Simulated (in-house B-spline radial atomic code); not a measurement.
# Rg⁵⁺: excited configurations

Wanted: excitation energies of Rg⁵⁺ as differences of total energies (ΔSCF).

Method: Dirac-Hartree-Fock, average of configuration, Fermi nucleus, basis-set limit. Code: in-house B-spline radial atomic code version 1.

### Step 1. Starting point

```
element       : roentgenium (Z = 111)
charge        : +5
electrons     : 106
configuration : [Rn] 5f14 6d5 7s1
Hamiltonian   : Dirac-Coulomb
nucleus       : Fermi, rms radius 6.052 fm
```

The outer shells:

[Rn] 5f14 6d5 7s1
```
[Rn] core
5f [↑↓][↑↓][↑↓][↑↓][↑↓][↑↓][↑↓]
6d [↑ ][↑ ][↑ ][↑ ][↑ ]
7s [↑ ]
```

The boxes draw the filling by Hund's rule, which heavy ions in jj coupling don't follow; these runs average over all states of the configuration.

The configuration is taken from the isoelectronic series, and need not be the lowest at this charge.

Settings of the run:

```ini
Z = 111
electrons = 106.0
configuration = [Rn] 5f14 6d5 7s1
hamiltonian = dirac
method = hf
spin_polarised = False
nucleus = fermi
rms_radius = 6.0522139476378785
mass_number = 282
atomic_mass = 282.169343
speed_of_light = 137.035999084
```

The reference is known from an earlier run: -46164.769164 hartree in all. Up to eight levels, counted from the top:

| orbital | occupation | energy (eV) | <r> (bohr) |
| --- | --- | --- | --- |
| 6s1/2 | 2 | -209.67 | 0.9571 |
| 6p1/2 | 2 | -167.55 | 1.018 |
| 5f5/2 | 6 | -146.85 | 0.7176 |
| 5f7/2 | 8 | -140.79 | 0.7343 |
| 6p3/2 | 4 | -123.03 | 1.227 |
| 6d3/2 | 2 | -73.656 | 1.495 |
| 6d5/2 | 3 | -70.074 | 1.570 |
| 7s1/2 | 1 | -63.477 | 2.065 |

### Step 2. [Xe] 4f14 5d9 5f14 6s2 6p6 6d5 7s1 10s1

The settings differ from step 1 so:

```diff
@@ -2,3 +2,3 @@
 electrons = 106.0
-configuration = [Rn] 5f14 6d5 7s1
+configuration = [Xe] 4f14 5d9 5f14 6s2 6p6 6d5 7s1 10s1
 hamiltonian = dirac
```

Results of the run (chosen fields of its result record, rounded):

```text
status: converged
scf [iteration, energy, orbital gradient]:
  - [1, -46137.9742761, 3.83]
  - [2, -46151.1880953, 0.308]
  - [3, -46152.3954616, 0.132]
  - [4, -46152.5026032, 0.0551]
  - [5, -46152.5175752, 0.0118]
  - [6, -46152.5187473, 0.00159]
  - [7, -46152.5187794, 0.000733]
  - [8, -46152.5187889, 0.000184]
  - [9, -46152.518789, 3.85e-05]
  - [10, -46152.518789, 7.78e-06]
  - [11, -46152.518789, 4.02e-07]
energy [hartree]: {"total": -46152.518789, "kinetic": 65129.4762257, "nuclear": -126812.533204, "coulomb": 16187.9888209, "exact_exchange": -657.450631307}
breit [hartree]: {"gaunt": 85.56177, "retardation": -8.681542, "frequency_dependence": -2.451287}
qed [hartree]: {"uehling": -28.9663, "wichmann_kroll": 1.821069}
recoil [hartree]: 0.04388049
orbitals [hartree, bohr; first row names the columns]:
  - ["name", "occ", "eps", "<r>"]
  - ["1s1/2", 2.0, -6903.8607, 0.0099944]
  - ["2s1/2", 2.0, -1407.4322, 0.040982]
  - ["2p1/2", 2.0, -1368.3854, 0.031926]
  - ["2p3/2", 4.0, -989.66538, 0.0451]
  - ["3s1/2", 2.0, -382.31472, 0.10847]
  - ["3p1/2", 2.0, -363.68727, 0.10044]
  - ["3p3/2", 4.0, -271.69265, 0.12384]
  - ["3d3/2", 4.0, -243.01201, 0.10574]
  - ["3d5/2", 6.0, -227.19148, 0.11214]
  - ["4s1/2", 2.0, -112.85561, 0.23297]
  - ["4p1/2", 2.0, -103.78966, 0.22868]
  - ["4p3/2", 4.0, -77.448179, 0.27063]
  - ["4d3/2", 4.0, -63.386088, 0.26261]
  - ["4d5/2", 6.0, -59.065807, 0.27401]
  - ["5s1/2", 2.0, -32.024969, 0.46412]
  - ["5p1/2", 2.0, -27.920762, 0.47251]
  - ["5p3/2", 4.0, -20.474531, 0.55385]
  - ["4f5/2", 6.0, -40.646963, 0.25321]
  - ["4f7/2", 8.0, -39.396728, 0.2585]
  - ["5d3/2", 3.6, -14.494212, 0.58689]
  - ["5d5/2", 5.4, -13.405743, 0.61144]
  - ["5f5/2", 6.0, -6.1480008, 0.70687]
  - ["5f7/2", 8.0, -5.9184672, 0.72244]
  - ["6s1/2", 2.0, -8.3648497, 0.94594]
  - ["6p1/2", 2.0, -6.7884048, 1.0026]
  - ["6p3/2", 4.0, -5.0792846, 1.2003]
  - ["6d3/2", 2.0, -3.1865866, 1.4351]
  - ["6d5/2", 3.0, -3.0362735, 1.503]
  - ["7s1/2", 1.0, -2.682663, 1.9815]
  - ["10s1/2", 1.0, -0.52923972, 8.6903]
sum_r [bohr^k]: {"-1": 1143.265, "1": 56.91595, "2": 128.1225}
energy_minus_base [hartree]: 12.2503749
```

Run time: 1.9 s. Hardware: 1 thread, shared host.

energy_minus_base is the energy less that of the reference run.

### Step 3. [Xe] 4f14 5d9 5f14 6s2 6p6 6d5 7s1 9s1

The settings differ from step 2 so:

```diff
@@ -2,3 +2,3 @@
 electrons = 106.0
-configuration = [Xe] 4f14 5d9 5f14 6s2 6p6 6d5 7s1 10s1
+configuration = [Xe] 4f14 5d9 5f14 6s2 6p6 6d5 7s1 9s1
 hamiltonian = dirac
```

From the record:

```text
status: converged
scf [iteration, energy, orbital gradient]:
  - [1, -46138.2403903, 3.83]
  - [2, -46151.4110889, 0.309]
  - [3, -46152.6355228, 0.132]
  - [4, -46152.7434344, 0.0551]
  - [5, -46152.7586008, 0.0119]
  - [6, -46152.759895, 0.00157]
  - [7, -46152.7599318, 0.000949]
  - [8, -46152.7599426, 0.000536]
  - [9, -46152.7599431, 0.000107]
  - [10, -46152.7599432, 4.81e-05]
  - [11, -46152.7599432, 1.46e-06]
  - [12, -46152.7599432, 1.12e-07]
energy [hartree]: {"total": -46152.7599432, "kinetic": 65129.8173745, "nuclear": -126819.08525, "coulomb": 16193.9655539, "exact_exchange": -657.457621087}
breit [hartree]: {"gaunt": 85.562, "retardation": -8.681568, "frequency_dependence": -2.451274}
qed [hartree]: {"uehling": -28.96644, "wichmann_kroll": 1.821077}
recoil [hartree]: 0.04388078
orbitals [hartree, bohr; first row names the columns]:
  - ["name", "occ", "eps", "<r>"]
  - ["1s1/2", 2.0, -6903.8027, 0.0099944]
  - ["2s1/2", 2.0, -1407.3747, 0.040982]
  - ["2p1/2", 2.0, -1368.3278, 0.031926]
  - ["2p3/2", 4.0, -989.60783, 0.0451]
  - ["3s1/2", 2.0, -382.25745, 0.10847]
  - ["3p1/2", 2.0, -363.62989, 0.10044]
  - ["3p3/2", 4.0, -271.63531, 0.12384]
  - ["3d3/2", 4.0, -242.95463, 0.10574]
  - ["3d5/2", 6.0, -227.13411, 0.11214]
  - ["4s1/2", 2.0, -112.79848, 0.23297]
  - ["4p1/2", 2.0, -103.73242, 0.22868]
  - ["4p3/2", 4.0, -77.390978, 0.27063]
  - ["4d3/2", 4.0, -63.328854, 0.26261]
  - ["4d5/2", 6.0, -59.008582, 0.27401]
  - ["5s1/2", 2.0, -31.968143, 0.46412]
  - ["5p1/2", 2.0, -27.863765, 0.47252]
  - ["5p3/2", 4.0, -20.417659, 0.55385]
  - ["4f5/2", 6.0, -40.589719, 0.25321]
  - ["4f7/2", 8.0, -39.339487, 0.2585]
  - ["5d3/2", 3.6, -14.437342, 0.5869]
  - ["5d5/2", 5.4, -13.34891, 0.61145]
  - ["5f5/2", 6.0, -6.0913091, 0.70691]
  - ["5f7/2", 8.0, -5.8617959, 0.72249]
  - ["6s1/2", 2.0, -8.3090233, 0.94598]
  - ["6p1/2", 2.0, -6.732357, 1.0027]
  - ["6p3/2", 4.0, -5.0238372, 1.2006]
  - ["6d3/2", 2.0, -3.1317799, 1.4359]
  - ["6d5/2", 3.0, -2.9817142, 1.5039]
  - ["7s1/2", 1.0, -2.6163599, 1.9759]
  - ["9s1/2", 1.0, -0.78621646, 5.9918]
sum_r [bohr^k]: {"-1": 1143.324, "1": 54.21814, "2": 83.99189}
energy_minus_base [hartree]: 12.0092207
```

Wall time 2 s (1 thread, shared host).

### Step 4. Configuration [Xe] 4f14 5d10 5f14 6s2 6p5 6d5 7s1 8g1

The settings differ from step 3 so:

```diff
@@ -2,3 +2,3 @@
 electrons = 106.0
-configuration = [Xe] 4f14 5d9 5f14 6s2 6p6 6d5 7s1 9s1
+configuration = [Xe] 4f14 5d10 5f14 6s2 6p5 6d5 7s1 8g1
 hamiltonian = dirac
```

From the record:

```text
status: converged
scf [iteration, energy, orbital gradient]:
  - [1, -46146.7813266, 3.85]
  - [2, -46159.0299461, 0.281]
  - [3, -46159.9396361, 0.126]
  - [4, -46160.0388738, 0.0516]
  - [5, -46160.0524899, 0.0116]
  - [6, -46160.0535297, 0.00112]
  - [7, -46160.0535417, 0.000545]
  - [8, -46160.053547, 3.08e-05]
  - [9, -46160.053547, 7.34e-07]
energy [hartree]: {"total": -46160.053547, "kinetic": 65133.643967, "nuclear": -126852.135825, "coulomb": 16217.3944056, "exact_exchange": -658.956094783}
breit [hartree]: {"gaunt": 85.56383, "retardation": -8.682395, "frequency_dependence": -2.450181}
qed [hartree]: {"uehling": -28.96386, "wichmann_kroll": 1.820901}
recoil [hartree]: 0.04386845
orbitals [hartree, bohr; first row names the columns]:
  - ["name", "occ", "eps", "<r>"]
  - ["1s1/2", 2.0, -6903.4756, 0.0099944]
  - ["2s1/2", 2.0, -1407.0224, 0.040982]
  - ["2p1/2", 2.0, -1367.9766, 0.031927]
  - ["2p3/2", 4.0, -989.25687, 0.0451]
  - ["3s1/2", 2.0, -381.93676, 0.10847]
  - ["3p1/2", 2.0, -363.305, 0.10045]
  - ["3p3/2", 4.0, -271.31948, 0.12384]
  - ["3d3/2", 4.0, -242.635, 0.10575]
  - ["3d5/2", 6.0, -226.81685, 0.11215]
  - ["4s1/2", 2.0, -112.50972, 0.23299]
  - ["4p1/2", 2.0, -103.44434, 0.22871]
  - ["4p3/2", 4.0, -77.108275, 0.2707]
  - ["4d3/2", 4.0, -63.054318, 0.26241]
  - ["4d5/2", 6.0, -58.735893, 0.27379]
  - ["5s1/2", 2.0, -31.764036, 0.46502]
  - ["5p1/2", 2.0, -27.681054, 0.47394]
  - ["5p3/2", 4.0, -20.280661, 0.55615]
  - ["4f5/2", 6.0, -40.306888, 0.25334]
  - ["4f7/2", 8.0, -39.057383, 0.25863]
  - ["5d3/2", 4.0, -14.267697, 0.58971]
  - ["5d5/2", 6.0, -13.189563, 0.6149]
  - ["5f5/2", 6.0, -5.9944083, 0.71404]
  - ["5f7/2", 8.0, -5.7726013, 0.73026]
  - ["6s1/2", 2.0, -8.2188665, 0.95098]
  - ["6p1/2", 1.6667, -6.701542, 1.01]
  - ["6p3/2", 3.3333, -5.0418754, 1.2103]
  - ["6d3/2", 2.0, -3.1656901, 1.4546]
  - ["6d5/2", 3.0, -3.0181457, 1.5228]
  - ["7s1/2", 1.0, -2.702625, 1.9926]
  - ["8g7/2", 0.44444, -0.29184367, 13.555]
  - ["8g9/2", 0.55556, -0.2921639, 13.536]
sum_r [bohr^k]: {"-1": 1143.622, "1": 61.55358, "2": 254.0264}
energy_minus_base [hartree]: 4.71561691
```

Run time: 2.1 s. Hardware: 1 thread, shared host.

(Part 1 of 2 ends here.)
